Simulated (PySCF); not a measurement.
# C2H8GaN (GaH2(NMe2)): the cost of one run

Method: levels as typed in each script, gas phase, geometry from GFN2-xTB; program: PySCF 2.14.0.

**1. Where the work starts**

12 atoms, charge 0, spin multiplicity 1.

Bond lengths: Ga1–H2 1.551 Å, Ga1–H3 1.553 Å, Ga1–N4 1.822 Å, N4–C5 1.450 Å, N4–C6 1.449 Å, C5–H7 1.097 Å, C5–H8 1.095 Å, C5–H9 1.094 Å, C6–H10 1.095 Å, C6–H11 1.097 Å, C6–H12 1.100 Å. Angles: H2–Ga1–H3 125.4°, H2–Ga1–N4 117.3°, H3–Ga1–N4 117.3°, Ga1–N4–C5 123.1°, Ga1–N4–C6 123.1°, C5–N4–C6 113.9°, N4–C5–H7 111.3°, N4–C5–H8 108.5°, N4–C5–H9 111.9°, H7–C5–H8 108.6°, H7–C5–H9 108.4°, H8–C5–H9 108.0°, N4–C6–H10 108.5°, N4–C6–H11 111.5°, N4–C6–H12 110.9°, H10–C6–H11 108.6°, H10–C6–H12 109.5°, H11–C6–H12 107.9°.

As a file:

```
Ga    1.02682   -0.00032   -0.00002
H     1.73971    1.37742    0.01373
H     1.73698   -1.38082   -0.01298
N    -0.79500    0.00126    0.00191
C    -1.58698   -1.21347    0.00037
C    -1.58457    1.21668   -0.00184
H    -2.22797   -1.27292    0.88872
H    -0.90620   -2.07171    0.00375
H    -2.22047   -1.28725   -0.88828
H    -0.90208    2.07357   -0.00477
H    -2.22484    1.27741   -0.89061
H    -2.23230    1.26629    0.88641
```

**2. Localised orbitals (PBE0/def2-tzvp)**

input.py reads:

```python
import numpy as np
from pyscf import gto, scf, dft, lo
from pyscf.data.elements import chemcore

def solve(mol, dm0=None, hcore=None):
    mf = (dft.UKS if mol.spin else dft.RKS)(mol, xc='pbe0')
    mf.grids.level = 3
    mf = mf.density_fit(auxbasis='def2-universal-jkfit')
    mf.conv_tol, mf.max_cycle = 1e-8, 80
    if hcore is not None:
        mf.get_hcore = lambda *args: hcore
    mf.kernel(dm0)
    if not mf.converged:
        mf = mf.newton().run(mf.mo_coeff, mf.mo_occ, max_cycle=30)
    assert mf.converged, 'SCF not converged'
    return mf

mol = gto.M(atom='''
Ga     1.02682    -0.00032    -0.00002
H      1.73971     1.37742     0.01373
H      1.73698    -1.38082    -0.01298
N     -0.79500     0.00126     0.00191
C     -1.58698    -1.21347     0.00037
C     -1.58457     1.21668    -0.00184
H     -2.22797    -1.27292     0.88872
H     -0.90620    -2.07171     0.00375
H     -2.22047    -1.28725    -0.88828
H     -0.90208     2.07357    -0.00477
H     -2.22484     1.27741    -0.89061
H     -2.23230     1.26629     0.88641
''', basis='def2-tzvp', charge=0, spin=0, verbose=4)
mf = solve(mol)
occ_all = mf.mo_coeff[:, mf.mo_occ > 0]
occ = occ_all[:, chemcore(mol):]
loc = lo.ibo.ibo(mol, occ, iaos=lo.iao.iao(mol, occ_all))
fock, s = mf.get_fock(), mf.get_ovlp()
ortho = lo.orth_ao(mol, 'meta_lowdin')
ortho = lo.vec_lowdin(lo.iao.iao(mol, occ_all), s)
labels = lo.iao.reference_mol(mol).ao_labels(fmt=None)
vir = lo.vvo.livvo(mol, occ_all, mf.mo_coeff[:, mf.mo_occ == 0])
both = np.hstack([loc, vir])
p = (ortho.T @ s @ both) ** 2
pop = np.array([p[[l[0] == a for l in labels]].sum(0) for a in range(mol.natm)])
spd = np.array([[p[[l[0] == a and l[2][-1] == k for l in labels]].sum(0) for k in 'spd'] for a in range(mol.natm)])
eps = np.einsum('pi,pq,qi->i', both, fock, both)
for i in np.argsort(eps):
    top = np.argsort(-pop[:, i])[:3]
    print('%3d %s %9.4f Eh ' % (i + 1, 'occ' if i < loc.shape[1] else 'vir', eps[i]), '  '.join('%s%d %.3f' % (mol.atom_symbol(a), a + 1, pop[a, i]) for a in top))
np.savez('result.npz', c=both, nocc=loc.shape[1], pop=pop, spd=spd, eps=eps, e=mf.e_tot)
```

Run with:

```
$ OMP_NUM_THREADS=1 python input.py
```

**Question.** How long does this run take on 1 thread of Arm Neoverse V1, shared host, and how much memory does it need?

About 29 s, with a peak of 0.74 GiB.
